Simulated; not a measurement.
# C3H6BN: molecular dynamics, part 2 of 2

Aim: follow the molecule's vibrations and see whether its bonds hold. The start is relaxed first. Runs: 250 steps of 0.5 fs under a Langevin thermostat at 300 K; 250 steps of 0.25 fs under a Langevin thermostat at 700 K. SMILES of the start: BNC=C=C.

RKS PBE/STO-3G. Earlier steps stand in the parts before.

**8. More of the same log: dynamics from the last frame of an earlier run**

Output, continued (excerpt; [...] marks lines left out):

```text
md step   122: t =    30.50 fs  T =   690.4 K  F+E_penalty+E_count = -5299.26974560 eV  E_kin = 0.981588 eV  (21 SCF iters)
[...]
md step   154: t =    38.50 fs  T =   949.7 K  F+E_penalty+E_count = -5299.12338777 eV  E_kin = 1.350275 eV  (22 SCF iters)
[...]
md step   186: t =    46.50 fs  T =   587.2 K  F+E_penalty+E_count = -5299.24097594 eV  E_kin = 0.834932 eV  (21 SCF iters)
[...]
md step   218: t =    54.50 fs  T =   688.4 K  F+E_penalty+E_count = -5299.13393426 eV  E_kin = 0.978794 eV  (21 SCF iters)
[...]
md step   249: t =    62.25 fs  T =   520.0 K  F+E_penalty+E_count = -5299.22039464 eV  E_kin = 0.739378 eV  (21 SCF iters)
[...]
md step   250: t =    62.50 fs  T =   540.9 K  F+E_penalty+E_count = -5299.20430005 eV  E_kin = 0.769110 eV  (14 SCF iters)
Total energy: -5299.20432534 eV, -194.7421670266 hartree
[...]
Atom 2 at    -0.509177     0.273708    -0.456813 Å, force     1.921057    -2.108920     0.437861 eV/Å
Atom 3 at     0.058488    -0.725320    -1.134591 Å, force    -1.187154     1.742752     2.023687 eV/Å
Atom 4 at     0.565589    -1.749053    -1.722809 Å, force    -0.445128    -0.746620     0.410683 eV/Å
Atom 5 at    -0.336454     2.209776     2.511182 Å, force    -0.788768    -0.274141    -1.039830 eV/Å
Atom 6 at    -1.663436     2.168843     0.795023 Å, force    -0.096106     0.866765     0.054927 eV/Å
Atom 7 at     0.471120     0.017326     1.393424 Å, force     1.063464    -0.592917     0.489257 eV/Å
Atom 8 at    -1.096585     0.918969    -1.054538 Å, force    -1.749271     1.675194    -0.392042 eV/Å
Atom 9 at     1.431586    -1.643835    -2.284286 Å, force     2.778847     0.187316    -1.794460 eV/Å
Atom 10 at     0.243491    -2.757768    -1.590524 Å, force    -0.945933    -1.488444    -0.024185 eV/Å
Dipole moment:     0.218153    -0.306783    -0.101306 e Å
Checks for a lower state left out: stability, starts, cluster_reference, orbital_swaps, neighbouring_geometries, increment
```

Run time: 5.2 min. Hardware: 1 thread of Arm Neoverse V1, shared host; peak memory 0.08 GiB.

**9. The trajectory**

One step in 10; energies are changes from step 0:

| time (fs) | T (K) | potential energy change (meV/atom) |
| --- | --- | --- |
| 0.0 | 636 | 0.0 |
| 2.5 | 754 | 31.1 |
| 5.0 | 756 | 28.0 |
| 7.5 | 778 | 21.9 |
| 10.0 | 785 | 4.6 |
| 12.5 | 704 | 12.8 |
| 15.0 | 644 | 5.0 |
| 17.5 | 541 | 28.9 |
| 20.0 | 661 | 33.0 |
| 22.5 | 760 | 43.9 |
| 25.0 | 483 | 29.3 |
| 27.5 | 1051 | 12.6 |
| 30.0 | 712 | 24.6 |
| 32.5 | 884 | 6.1 |
| 35.0 | 661 | 16.6 |
| 37.5 | 811 | 43.0 |
| 40.0 | 462 | 37.0 |
| 42.5 | 718 | 34.5 |
| 45.0 | 540 | 16.7 |
| 47.5 | 738 | 16.4 |
| 50.0 | 543 | 23.9 |
| 52.5 | 613 | 16.5 |
| 55.0 | 584 | 36.4 |
| 57.5 | 553 | 29.7 |
| 60.0 | 484 | 31.5 |
| 62.5 | 541 | 24.4 |

time (fs), T (K) and a bar:
```
      0.0        636 ############
      2.8        775 #####################
      5.5        713 #################
      8.2        703 ################
     10.8        820 #######################
     13.5        895 ############################
     16.2        541 ######
     19.0        932 ##############################
     21.8        797 ######################
     24.5        643 #############
     27.2        910 #############################
     30.0        712 #################
     32.5        884 ###########################
     35.2        614 ###########
     38.0        871 ##########################
     40.8        514 #####
     43.5        434 
     46.2        741 ###################
     49.0        738 ##################
     51.8        612 ###########
     54.2        598 ##########
     57.0        528 ######
     59.8        499 ####
     62.5        541 ######
```

**10. Positions and forces**

Positions (Å) and forces (eV/Å):

```xyz
11
time_fs=7.8 T=1004 dE=0.2063
B    -0.759    1.736    1.547   -1.860    1.712    1.134
N    -0.177    0.622    1.018   -0.221    0.416   -0.987
C    -0.471    0.296   -0.382    2.207   -2.741    0.802
C     0.108   -0.753   -0.998   -1.851    1.474    0.573
C     0.577   -1.715   -1.741    2.014   -2.918   -1.420
H    -0.576    2.109    2.639    0.497   -0.111    0.221
H    -1.613    2.268    0.937    0.144    0.080   -0.190
H     0.600    0.189    1.546    0.673   -1.078   -0.260
H    -1.238    0.936   -0.783   -0.722    0.752   -0.711
H     1.611   -1.544   -2.223   -1.355   -0.315    0.221
H     0.203   -2.846   -1.883    0.473    2.728    0.617
11
time_fs=15.5 T=544 dE=0.1160
B    -0.777    1.824    1.522    1.839   -1.582    0.499
N    -0.175    0.612    0.988   -1.816    3.667    2.063
C    -0.467    0.261   -0.334    0.335   -2.047   -1.743
C     0.141   -0.754   -0.946   -0.869    1.209   -0.126
C     0.605   -1.681   -1.733   -1.609   -2.798    0.579
H    -0.283    2.176    2.523   -0.213    0.168    0.355
H    -1.602    2.443    0.985   -0.304   -0.118   -0.442
H     0.632    0.151    1.464    0.195   -0.327   -0.061
H    -1.287    0.810   -0.830    0.110    0.370    0.045
H     1.560   -1.605   -2.211    1.186    0.027   -1.089
H     0.054   -2.706   -1.773    1.146    1.433   -0.080
11
time_fs=23.5 T=832 dE=0.3558
B    -0.755    1.844    1.539    1.336   -2.122   -0.627
N    -0.235    0.626    0.967    0.854    1.637    2.146
C    -0.460    0.272   -0.373   -1.672    1.035   -2.090
C     0.185   -0.747   -0.941   -1.241    2.173   -0.216
C     0.573   -1.709   -1.712    2.734   -1.804   -2.217
H    -0.238    2.093    2.538   -0.176    0.656    0.842
H    -1.536    2.423    0.900   -0.348    0.331    0.068
H     0.629    0.097    1.335   -1.051    0.581    0.281
H    -1.229    1.062   -0.845    1.712   -2.295    0.415
H     1.541   -1.754   -2.406   -1.992    0.387    1.601
H     0.018   -2.656   -1.687   -0.158   -0.577   -0.203
11
time_fs=31.2 T=641 dE=0.1363
B    -0.759    1.827    1.482    0.867    0.747    2.666
N    -0.209    0.695    0.932    0.525   -1.194    0.133
C    -0.445    0.266   -0.409    0.198   -0.856   -0.137
C     0.152   -0.772   -0.974    0.029    0.522   -0.731
C     0.609   -1.756   -1.726   -1.418    1.255    1.678
H    -0.202    2.121    2.562   -1.426    0.011   -1.416
H    -1.664    2.287    0.902    0.034    0.701    0.036
H     0.435    0.035    1.443    0.281    0.411    0.023
H    -1.171    0.901   -0.912   -0.385    0.433   -0.664
H     1.528   -1.716   -2.249    1.633   -0.139   -1.170
H    -0.036   -2.607   -1.735   -0.338   -1.893   -0.419
11
time_fs=39.0 T=814 dE=0.3394
B    -0.766    1.800    1.521   -2.496    1.472   -1.737
N    -0.171    0.729    0.906    1.487   -0.804    3.744
C    -0.459    0.276   -0.377   -0.359   -0.259   -3.747
C     0.080   -0.755   -1.015    1.595   -1.716   -1.228
C     0.592   -1.770   -1.752   -0.353    2.747    1.415
H    -0.380    2.218    2.505    0.272    0.258    1.266
H    -1.696    2.218    0.870    0.736    0.379    0.777
H     0.443    0.158    1.596   -0.162    0.117   -1.838
H    -1.035    0.984   -1.076    0.307   -0.498    1.447
H     1.571   -1.740   -2.307   -0.763   -0.046    0.370
H    -0.046   -2.632   -1.766   -0.263   -1.649   -0.470
11
time_fs=47.0 T=601 dE=0.1958
B    -0.811    1.798    1.508   -0.121    0.649    0.240
N    -0.220    0.699    0.912   -0.264    0.238    0.733
C    -0.457    0.219   -0.389   -0.990    1.334   -3.327
C     0.108   -0.772   -1.080   -0.425    1.076    1.432
C     0.585   -1.784   -1.747   -3.096   -1.859    0.882
H    -0.329    2.204    2.523   -0.636   -0.179   -0.328
H    -1.700    2.183    0.859   -0.273    0.913    0.248
H     0.431    0.159    1.458    1.912   -1.409    1.024
H    -1.042    1.032   -0.976    0.457   -1.489    0.741
H     1.468   -1.747   -2.293    2.735    0.024   -1.632
H    -0.018   -2.744   -1.810    0.700    0.702   -0.013
11
time_fs=54.8 T=665 dE=0.3718
B    -0.794    1.805    1.503    1.395    0.396    1.706
N    -0.222    0.681    0.922    0.443   -0.520   -0.004
C    -0.489    0.211   -0.418    0.254    0.941    2.317
C     0.054   -0.729   -1.093    2.409   -3.379   -1.137
C     0.565   -1.753   -1.742   -0.678    1.327    0.727
H    -0.373    2.304    2.536   -0.524   -0.850   -0.942
H    -1.616    2.237    0.875   -1.473    1.184   -0.834
H     0.508    0.091    1.373    0.527   -0.164    0.400
H    -1.042    0.829   -1.028   -2.848    2.679   -1.377
H     1.386   -1.743   -2.413    1.780    0.513   -0.997
H     0.132   -2.711   -1.675   -1.284   -2.128    0.142
11
time_fs=62.5 T=541 dE=0.2688
B    -0.767    1.799    1.443    0.406    0.493    1.965
N    -0.185    0.655    0.928   -0.957    0.246   -2.131
C    -0.509    0.274   -0.457    1.921   -2.109    0.438
C     0.059   -0.725   -1.135   -1.187    1.743    2.024
C     0.566   -1.749   -1.723   -0.445   -0.747    0.411
H    -0.337    2.210    2.511   -0.789   -0.274   -1.040
H    -1.663    2.169    0.795   -0.096    0.867    0.055
H     0.471    0.017    1.393    1.063   -0.593    0.489
H    -1.097    0.919   -1.054   -1.749    1.675   -0.392
H     1.432   -1.644   -2.284    2.779    0.187   -1.794
H     0.243   -2.758   -1.591   -0.946   -1.488   -0.024
```

Reading of run 2. Against a set 700 K the second half averages 605 K with a spread of 135 K. A friction of 0.5 per fs wipes out velocities within 2 fs: the temperature is held, but the motion is overdamped and says nothing of rates. The bonds all hold.

**11. Outcome**

The summary covers parts 1 to 2.

| quantity | value |
| --- | --- |
| relaxation of the start | 11 moves, 3.815 eV lower |
| run 1: length | 250 steps of 0.5 fs |
| run 1: temperature, first and last step | 273 and 189 K |
| run 1: temperature, second half | mean 226 K, from 135 to 363 K |
| run 1: potential energy, second half | +26 meV/atom from this run's first step |
| run 1: bonds formed or broken | 0 |
| run 2: length | 250 steps of 0.25 fs |
| run 2: temperature, first and last step | 636 and 541 K |
| run 2: temperature, second half | mean 605 K, from 360 to 1167 K |
| run 2: potential energy, second half | +26 meV/atom from this run's first step |
| run 2: bonds formed or broken | 0 |

**Reading.** Mean temperatures of the second halves: 226 K, 605 K. No bond formed or broke in any run. A run of 62 fs with 11 atoms shows the motion but fixes no equilibrium value. The nuclei move classically, without zero-point motion, which matters most for hydrogen. In so small a basis the energies are only a sketch.
